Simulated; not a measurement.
# ScCo2: a trial structure relaxed, part 2 of 2

Aim: relax a trial structure of ScCo2 and see where it ends.

DFT PBE, scalar-relativistic, plane waves, PAW. Earlier steps stand in the parts before.

## 4. Relaxation on the finer mesh

The end of the coarse run is made exact in the group found at a tolerance of 0.06 Å and reduced to its primitive cell.

The input, input.yaml:

```yaml
crystal:
  lattice:
    - [3.4909434934, 0.0, 0.0]
    - [0.0, 3.4909434934, 0.0]
    - [0.0, 0.0, 4.3954470107]
  atoms:
    - { symbol: Sc, position: [0.0, 0.0, 0.0] }
    - { symbol: Co, position: [0.5, 0.5, 0.5], spin: 1.49 }
    - { symbol: Co, position: [0.5, 0.5, 0.0], spin: 1.49 }
basis:
  ecutwfc: 420
kpoints:
  mp_grid: { grid: [14, 14, 10] }
hamiltonian:
  xc: pbe
scf:
  occupations: { method: gaussian, width: 0.1 }
output:
  forces: true
  stress: true
  eigenvalues: true
  populations: true
magnetization:
  spin_polarized: true
relax:
  adjacent_minimum: "off"
  f_tol: 0.01
  max_steps: 80
  cell: { stress_tol: 0.05 }
```

Launch:

```bash
$ dft run input.yaml --threads 1 --pin off --max-ram 2560MiB --backend cpu --events-out ev --progress --plain --runs-dir out
```

Standard output, shortened:

```text
Warning: RAYON_NUM_THREADS=1 ignored (pool sized by the plan → 1); use --threads N
[...]
Pseudopotentials: kind: paw
Pseudopotential: Sc, paw, valence charge 11, recommended cutoff 420 eV (normal), Sc.paw
Pseudopotential: Co, paw, valence charge 17, recommended cutoff 420 eV (normal), Co.paw
Functional definition: PBE
[...]
Crystal: 3 atoms, lattice volume = 53.566 Å³
Basis set: ecut = 420 eV, 1035 PW (Γ), exchange–correlation on 48×48×60 points (8 copies of the dense FFT grid, shifted against one another)
Bands: 29, of which v1, the nominal top of the filled ones, is band 23 counted from 1 (22 counted from 0)
Symmetry: 16 space group operations
Space group: P4/mmm (ITA 123), of the structure as read, at distance tolerance 3.8e-5 Å
Magnetic group: BNS 123.339 (UNI 999), of the structure as read, at distance tolerance 3.8e-5 Å
k-points: 216 of 1960
[...]
Starting moments: Σ|m| = 2.98 μB on 2 of 3 sites
[...]
--- Stress (GPa, compression-positive) ---
       -0.007312       0.000000       0.000000
        0.000000      -0.007312       0.000000
        0.000000       0.000000      -0.012093
  P = ⅓ Tr σ = -0.0089 GPa (-0.089 kbar)
--- Band table (eV; the first three rows and the last of 432) ---
[...]
--- Relaxed structure (4 steps of the walk, 4 accepted, 1 SCFs on fresh bases) ---
  F+E_penalty+E_count = -12386.50044048 eV   max|allowed force component| = 6.048e-29 eV/Å   (the final SCF, on the basis selected at the relaxed cell)
  cell:  # Å, volume = 53.7604 Å³
    - [3.504048900700623, -1.3376680037937082e-34, 0.0]
    - [-1.3376680037937082e-34, 3.504048900700623, 0.0]
    - [0.0, 0.0, 4.378468671612825]
  atoms:
    - { symbol: Sc, position: [2.5860620864769594e-36, -1.5579228194574737e-36, 0.0] }
    - { symbol: Co, position: [0.5, 0.5, 0.5] }
    - { symbol: Co, position: [0.5, 0.5, 0.0] }
--- Löwdin populations: 3 sites ---
  site symbol       q [e]    m [muB]
     0     Sc     10.7485    -0.3353
     1     Co     16.7643     1.8893
     2     Co     17.0630     0.8358
  spilling = 0.009425 (of n_electrons = 45.000000)
```

Run time: 4.5 min. Hardware: 1 thread of Intel Xeon Platinum 8375C at 2.90GHz (Ice Lake), shared host; peak memory 0.81 GiB.

Relaxation path:

| step | E - E(step 1) (eV/cell) | largest force component (eV/Å) | pressure (GPa) | volume (Å³) |
| --- | --- | --- | --- | --- |
| 1 | 0.0000 | 0.0000 | 0.18 | 53.57 |
| 2 | -0.0008 | 0.0000 | -0.02 | 53.72 |
| 3 | -0.0012 | 0.0000 | 0.07 | 53.71 |
| 4 | -0.0011 | 0.0000 | -0.01 | 53.76 |
| 5 | -0.0012 | 0.0000 | -0.01 | 53.76 |

Step 1 is the start. Step 5 repeats the geometry before it on a plane-wave basis chosen anew for that cell, so its energy need not be comparable with the rows above.

|  | before | after | change |
| --- | --- | --- | --- |
| a (Å) | 3.491 | 3.504 | +0.4 % |
| b (Å) | 3.491 | 3.504 | +0.4 % |
| c (Å) | 4.395 | 4.378 | -0.4 % |
| volume (Å³/atom) | 17.86 | 17.92 | +0.4 % |
| shortest distance (Å) | 2.198 | 2.189 | -0.4 % |
| space group (0.01 Å) | P4/mmm | P4/mmm | same |

The run keeps the 16 symmetry operations of the start, so it could not have lowered the symmetry.

Per atom:

| atom | moment in the atom's sphere (μB) | Löwdin electrons |
| --- | --- | --- |
| Sc1 | -0.14 | 10.75 |
| Co2 | 1.79 | 16.76 |
| Co3 | 0.80 | 17.06 |

The Löwdin counts miss 0.42 of the 45 electrons, which the atomic orbitals do not span, so they are no charges.

## 5. Variant: lower_state_search off

The input, input.yaml:

```yaml
crystal:
  lattice:
    - [3.5040489007, 0.0, 0.0]
    - [0.0, 3.5040489007, 0.0]
    - [0.0, 0.0, 4.3784686716]
  atoms:
    - { symbol: Sc, position: [0.0, 0.0, 0.0] }
    - { symbol: Co, position: [0.5, 0.5, 0.5], spin: 1.49 }
    - { symbol: Co, position: [0.5, 0.5, 0.0], spin: 1.49 }
basis:
  ecutwfc: 420
kpoints:
  mp_grid: { grid: [14, 14, 10] }
hamiltonian:
  xc: pbe
scf:
  occupations: { method: gaussian, width: 0.1 }
  lower_state_search: "off"
output:
  forces: true
  eigenvalues: true
  stress: true
magnetization:
  spin_polarized: true
```

Launch:

```bash
$ dft run input.yaml --threads 1 --pin off --max-ram 2560MiB --backend cpu --events-out ev --progress --plain --runs-dir out
```

Standard output, shortened:

```text
Warning: RAYON_NUM_THREADS=1 ignored (pool sized by the plan → 1); use --threads N
[...]
[... 4 set-up lines as earlier in the session ...]
[...]
Crystal: 3 atoms, lattice volume = 53.760 Å³
Basis set: ecut = 420 eV, 1035 PW (Γ), exchange–correlation on 48×48×60 points (8 copies of the dense FFT grid, shifted against one another)
Bands: 29, of which v1, the nominal top of the filled ones, is band 23 counted from 1 (22 counted from 0)
[... 2 set-up lines as earlier in the session ...]
Magnetic group: BNS 123.339 (UNI 999), of the structure as read, at distance tolerance 3.8e-5 Å
k-points: 216 of 1960
[...]
Starting moments: Σ|m| = 2.98 μB on 2 of 3 sites
[...]
Magnetization: 2.2889 μB (23.6445 up, 21.3555 down)
Absolute magnetization: 3.0931 μB (∫|ρ↑−ρ↓|, with the PAW one-centre terms)
Spin contamination: 0.1643 ħ² per cell (⟨S²⟩ above its minimum at these occupations)
Per-site moments (μB) at R_I (Å): [(-0.1430068179682173, 1.022066404958873), (1.7857559114564596, 0.9030591635175), (0.8002669669873335, 0.9030591635175)]
Free energy (F): -12386.500440 eV
[...]
E sigma→0 (E₀):  -12386.492874 eV
Entropy (-TS):   -0.015132 eV (-5.044 meV/atom)
Fermi energy:    11.113511 eV
[...]
--- Forces (eV/Å), atoms counted from 1 ---
  atom   1  Sc    -0.00000000     0.00000000     0.00000000
  atom   2  Co     0.00000000     0.00000000     0.00000000
  atom   3  Co     0.00000000     0.00000000     0.00000000
[...]
--- Stress (GPa, compression-positive) ---
       -0.007542       0.000000       0.000000
        0.000000      -0.007542       0.000000
        0.000000       0.000000      -0.012304
  P = ⅓ Tr σ = -0.0091 GPa (-0.091 kbar)
--- Band table (eV; the first three rows and the last of 432) ---
[...]
```

It took 78 s on 1 thread of Intel Xeon Platinum 8375C at 2.90GHz (Ice Lake), shared host; peak memory 0.76 GiB.

| run | ending | energy change | pressure (GPa) | gap (eV) | abs. moment (μB) | force (eV/Å) | cycles | time |
| --- | --- | --- | --- | --- | --- | --- | --- | --- |
| step 4 | converged | 0 | 0.0 | 0.00 | 3.09 | 0.00 | - | 4.5 min |
| variant | converged | 0.0 meV/atom | 0.0 | 0.00 | 3.09 | 0.00 | 26 | 78 s |

The changed input (search for lower states) leaves the energy the same to the digits printed.

## 6. What came out

The summary covers parts 1 to 2. Changes of volume or cell count from the first structure of part 1.

| quantity | value |
| --- | --- |
| symmetry at the end (tolerance 0.05 Å) | space group P4/mmm (No. 123) |
| conventional cell | a = 3.504 Å, b = 3.504 Å, c = 4.378 Å, α = 90.00°, β = 90.00°, γ = 90.00° |
| volume | 17.92 Å³/atom |
| energy over the elements | +0.54 eV/atom |
| gap on the mesh | none (metal) |
| total moment | 2.29 μB/cell |

In words: The space group P4/mmm (No. 123) is kept, and the volume per atom grows by 11.1 % from the first guess. The formation energy is positive, so the separate elements lie lower. No finished test with a distortion of lower symmetry is shown, so the end may be a saddle point. Other magnetic orders were not searched.
